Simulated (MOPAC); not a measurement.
# PM6-D3 run of SiNH5TeO2 (SMILES N[Si](O)(O)[TeH])

What is the adiabatic ionisation energy of SiNH5TeO2 at PM6-D3? 

The calculation is run with MOPAC 23.2.5.

5 further runs of the same task are left out: 5 set aside as unsound or not needed.

## (1) The system as given

The species is SiNH5TeO2 (10 atoms), meant as a singlet with charge 0. SMILES: `N[Si](O)(O)[TeH]`. All atoms were displaced at random from a relaxed shape. The run starts from this shape.

Bond lengths: N1–Si2 1.688 Å, Si2–O3 1.660 Å, Si2–O4 1.628 Å, Si2–Te5 2.499 Å, N1–H6 0.998 Å, N1–H7 1.014 Å, O3–H8 0.966 Å, O4–H9 0.965 Å, Te5–H10 1.644 Å. Some angles: N1–Si2–O3 102.6°, N1–Si2–O4 111.5°, N1–Si2–Te5 118.6°, O3–Si2–O4 115.0°, O3–Si2–Te5 110.4°, O4–Si2–Te5 99.4°, Si2–N1–H6 120.4°, Si2–N1–H7 119.7°, Si2–O3–H8 115.6°, Si2–O4–H9 116.4°.

## (2) A geometry optimisation at PM6-D3

File run.mop:

```
PM6-D3 DISP GNORM=0.01 MULLIK CYCLES=300 EF BONDS AUX(PRECISION=6) T=10M THREADS=1
H5NO2SiTe, PM6-D3

N     -1.222916 1    -0.281483 1    -0.818165 1
Si     0.007648 1    -0.021745 1     0.307997 1
O      0.859957 1    -1.444656 1     0.246519 1
O     -0.593165 1     0.358000 1     1.772811 1
Te     1.537417 1     1.926306 1    -0.021322 1
H     -1.865750 1     0.448986 1    -1.040415 1
H     -1.059166 1    -0.895258 1    -1.608710 1
H      1.757255 1    -1.410499 1     0.603620 1
H     -1.341805 1    -0.167962 1     2.078694 1
H      1.985401 1     1.365917 1    -1.500305 1
```

On the command line:

```
$ mopac run.mop
```

run.out, shortened:

```text
MOPAC v23.2.5
PM6-D3 CALCULATION RESULTS
[...]
 *  GNORM      - EXIT WHEN GRADIENT NORM DROPS BELOW 0.010
[...]
           Empirical Formula: H5 N O2 Si Te  =    10 atoms
      MOLECULAR POINT GROUP   :   C1
[...]
 CYCLE:     1 TIME:   0.008 TIME LEFT: 10.00M  GRAD.:   127.884 HEAT: -218.9756
[...]
 CYCLE:    72 TIME:   0.008 TIME LEFT: 10.00M  GRAD.:     0.009 HEAT: -253.4730
[...]
     SCF FIELD WAS ACHIEVED
[...]
                              SUM =       -253.47305 KCAL/MOL = FINAL HEAT OF FORMATION
          TOTAL ENERGY            =      -1213.50722 EV
          ELECTRONIC ENERGY       =      -3365.77938 EV
          CORE-CORE REPULSION     =       2152.27216 EV
          COSMO AREA              =        136.06 SQUARE ANGSTROMS
          COSMO VOLUME            =        127.67 CUBIC ANGSTROMS
          GRADIENT NORM           =          0.00944          =       0.00299 PER ATOM
          IONIZATION POTENTIAL    =          8.261494 EV
          HOMO LUMO ENERGIES (EV) =         -8.261  0.983
          NO. OF FILLED LEVELS    =         16
          MOLECULAR WEIGHT        =        206.7305         POINT GROUP:  C1
[...]
                             CARTESIAN COORDINATES
   1    N       -1.072166567    -0.240618648    -0.922517608
   2   Si        0.124952172     0.016259384     0.268555882
   3    O        0.864913999    -1.362034609     0.363996238
   4    O       -0.566055148     0.287034040     1.677780258
   5   Te        1.422955326     1.863706734    -0.041090400
   6    H       -1.840199309     0.397238851    -1.081300694
   7    H       -1.277994455    -1.149069175    -1.308516913
   8    H        1.230606485    -2.158177841     0.523613354
   9    H       -0.977306622     0.304020316     2.458570088
  10    H        2.319757995     2.252127077    -1.329274290
           Empirical Formula: H5 N O2 Si Te  =    10 atoms
[...]
              NET ATOMIC CHARGES AND DIPOLE CONTRIBUTIONS
  ATOM NO.   TYPE          CHARGE      No. of ELECS.   s-Pop       p-Pop       d-Pop
    1          N          -0.501237        5.5012     1.47827     4.02297
    2         Si           0.427008        3.5730     0.81020     1.26671     1.49608
    3          O          -0.456236        6.4562     1.54371     4.91253
    4          O          -0.502422        6.5024     1.53785     4.96457
    5         Te          -0.328385        6.3284     1.80737     4.52101
    6          H           0.240896        0.7591     0.75910
    7          H           0.236082        0.7639     0.76392
    8          H           0.352058        0.6479     0.64794
    9          H           0.355127        0.6449     0.64487
   10          H           0.177109        0.8229     0.82289
 DIPOLE           X         Y         Z       TOTAL
 POINT-CHG.    -1.127    -2.093    -0.797     2.507
 HYBRID        -0.039    -0.400    -0.157     0.432
 SUM           -1.166    -2.493    -0.954     2.913
[...]
 * JOB ENDED NORMALLY *
[...]
```

Wall time 0.14 s (1 thread of Intel Xeon 6975P-C (Granite Rapids), shared host).

The path in brief:

```csv
step,energy from the first frame kept (eV),largest force (eV/Å)
0,0.0000,3.5980
3,-0.7101,2.5713
6,-1.0647,0.5803
9,-1.2358,0.5362
12,-1.3648,0.5791
15,-1.4405,0.2972
18,-1.4734,0.1587
21,-1.4881,0.0772
24,-1.4918,0.0594
27,-1.4930,0.0250
30,-1.4935,0.0271
33,-1.4941,0.0255
36,-1.4945,0.0162
39,-1.4952,0.0251
42,-1.4955,0.0229
45,-1.4956,0.0088
48,-1.4957,0.0155
51,-1.4958,0.0067
54,-1.4959,0.0078
57,-1.4959,0.0049
60,-1.4959,0.0062
63,-1.4959,0.0012
66,-1.4959,0.0012
69,-1.4959,0.0004
71,-1.4959,0.0003
```

After the run. Bond lengths: N1–Si2 1.708 Å, Si2–O3 1.567 Å, Si2–O4 1.593 Å, Si2–Te5 2.279 Å, N1–H6 1.011 Å, N1–H7 1.008 Å, O3–H8 0.891 Å, O4–H9 0.883 Å, Te5–H10 1.617 Å. Some angles: N1–Si2–O3 104.0°, N1–Si2–O4 109.8°, N1–Si2–Te5 115.2°, O3–Si2–O4 107.5°, O3–Si2–Te5 116.9°, O4–Si2–Te5 103.3°, Si2–N1–H6 123.2°, Si2–N1–H7 123.1°, Si2–O3–H8 172.3°, Si2–O4–H9 171.2°.

## (3) The doublet cation: a structure relaxation at PM6-D3

File mol.mop:

```
PM6-D3 DOUBLET CYCLES=300 GNORM=0.05 DISP CHARGE=1 UHF AUX(PRECISION=6) T=10M THREADS=1
H5NO2SiTe charge 1

N -1.072167 1 -0.240619 1 -0.922518 1
Si 0.124952 1 0.016259 1 0.268556 1
O 0.864914 1 -1.362035 1 0.363996 1
O -0.566055 1 0.287034 1 1.677780 1
Te 1.422955 1 1.863707 1 -0.041090 1
H -1.840199 1 0.397239 1 -1.081301 1
H -1.277994 1 -1.149069 1 -1.308517 1
H 1.230606 1 -2.158178 1 0.523613 1
H -0.977307 1 0.304020 1 2.458570 1
H 2.319758 1 2.252127 1 -1.329274 1
```

On the command line:

```
$ mopac mol.mop
```

mol.out, shortened:

```text
MOPAC v23.2.5
PM6-D3 CALCULATION RESULTS
[...]
 *  GNORM      - EXIT WHEN GRADIENT NORM DROPS BELOW 0.050
[...]
           Empirical Formula: H5 N O2 Si Te  =    10 atoms
      MOLECULAR POINT GROUP   :   C1
[...]
 CYCLE:     1 TIME:   0.008 TIME LEFT: 10.00M  GRAD.:    90.811 HEAT: -69.58273
[...]
 CYCLE:    55 TIME:   0.008 TIME LEFT: 10.00M  GRAD.:     0.040 HEAT: -81.58708
[...]
     SCF FIELD WAS ACHIEVED
[...]
                              SUM =        -81.58708 KCAL/MOL = FINAL HEAT OF FORMATION
          TOTAL ENERGY            =      -1206.05303 EV
          ELECTRONIC ENERGY       =      -3362.79563 EV
          CORE-CORE REPULSION     =       2156.74260 EV
          COSMO AREA              =        134.75 SQUARE ANGSTROMS
          COSMO VOLUME            =        126.90 CUBIC ANGSTROMS
          GRADIENT NORM           =          0.04012          =       0.01269 PER ATOM
          IONIZATION POTENTIAL    =         13.467574 EV
          ALPHA SOMO LUMO (EV)    =        -13.468 -4.354
          BETA  SOMO LUMO (EV)    =        -13.743 -6.348
          NO. OF ALPHA ELECTRONS  =         16
          NO. OF BETA  ELECTRONS  =         15
          MOLECULAR WEIGHT        =        206.7305         POINT GROUP:  C1
[...]
              NET ATOMIC CHARGES AND DIPOLE CONTRIBUTIONS
  ATOM NO.   TYPE          CHARGE      No. of ELECS.   s-Pop       p-Pop       d-Pop
    1          N          -0.468557        5.4686     1.50717     3.96139
    2         Si           0.593550        3.4064     0.76720     1.15037     1.48888
    3          O          -0.400334        6.4003     1.55565     4.84468
    4          O          -0.434884        6.4349     1.54890     4.88598
    5         Te           0.179799        5.8202     1.82904     3.99116
    6          H           0.269086        0.7309     0.73091
    7          H           0.265433        0.7346     0.73457
    8          H           0.384913        0.6151     0.61509
    9          H           0.386834        0.6132     0.61317
   10          H           0.224159        0.7758     0.77584
 DIPOLE           X         Y         Z       TOTAL
 POINT-CHG.    -1.008    -3.256    -0.557     3.454
 HYBRID         0.106    -0.566    -0.367     0.683
 SUM           -0.902    -3.822    -0.924     4.035
[...]
                    (S**2)  =    0.765077
[...]
 * JOB ENDED NORMALLY *
[...]
```

Wall time 0.16 s (1 thread of Intel Xeon 6975P-C (Granite Rapids), shared host).

The path in brief:

```csv
step,energy from the first frame kept (eV),largest force (eV/Å)
0,0.0000,3.1125
3,-0.1588,0.8829
6,-0.2211,0.4231
9,-0.3505,0.6356
12,-0.4383,0.6713
15,-0.4711,0.1639
18,-0.4917,0.1492
21,-0.5062,0.1316
24,-0.5135,0.0982
27,-0.5159,0.0725
30,-0.5179,0.0616
33,-0.5190,0.0477
36,-0.5202,0.0179
39,-0.5204,0.0144
42,-0.5205,0.0094
45,-0.5205,0.0037
48,-0.5206,0.0028
51,-0.5206,0.0013
54,-0.5206,0.0012
```

After the run. Bond lengths: N1–Si2 1.751 Å, Si2–O3 1.527 Å, Si2–O4 1.546 Å, Si2–Te5 2.299 Å, N1–H6 1.024 Å, N1–H7 1.022 Å, O3–H8 0.925 Å, O4–H9 0.919 Å, Te5–H10 1.654 Å. Some angles: N1–Si2–O3 110.7°, N1–Si2–O4 111.9°, N1–Si2–Te5 84.9°, O3–Si2–O4 113.9°, O3–Si2–Te5 121.6°, O4–Si2–Te5 110.3°, Si2–N1–H6 124.6°, Si2–N1–H7 122.3°, Si2–O3–H8 169.3°, Si2–O4–H9 170.4°.

## (4) Outcome

At PM6-D3:

| quantity | value |
| --- | --- |
| run 1, PM6-D3: total energy at the end | -44.59557 Eh |
| run 1, PM6-D3: dipole moment | 2.91 D |
| run 1, PM6-D3: HOMO energy | -8.26 eV |
| run 1, PM6-D3: LUMO energy | 0.98 eV |
| run 1, PM6-D3: HOMO–LUMO gap | 9.24 eV |
| run 1, PM6-D3: dispersion energy | -7.96 kJ/mol |
| run 1, PM6-D3: heat of formation | -253.5 kcal/mol |
| doublet cation: total energy at the end | -44.32163 Eh |
| doublet cation: HOMO energy (over α and β) | -13.47 eV |
| doublet cation: LUMO energy (over α and β) | -6.35 eV |
| doublet cation: dispersion energy | -8.00 kJ/mol |
| doublet cation: heat of formation | -81.6 kcal/mol |
| doublet cation: ⟨S²⟩ | 0.765 |
| adiabatic ionisation energy (to the doublet cation, no zero-point term) | 7.454 eV |

The adiabatic ionisation energy (to the doublet cation, no zero-point term) is 7.45 eV (719 kJ/mol). The optimisation (run 1, PM6-D3) took 71 steps and changed the energy by -1.496 eV. The optimisation (doublet cation) took 54 steps and changed the energy by -0.521 eV.
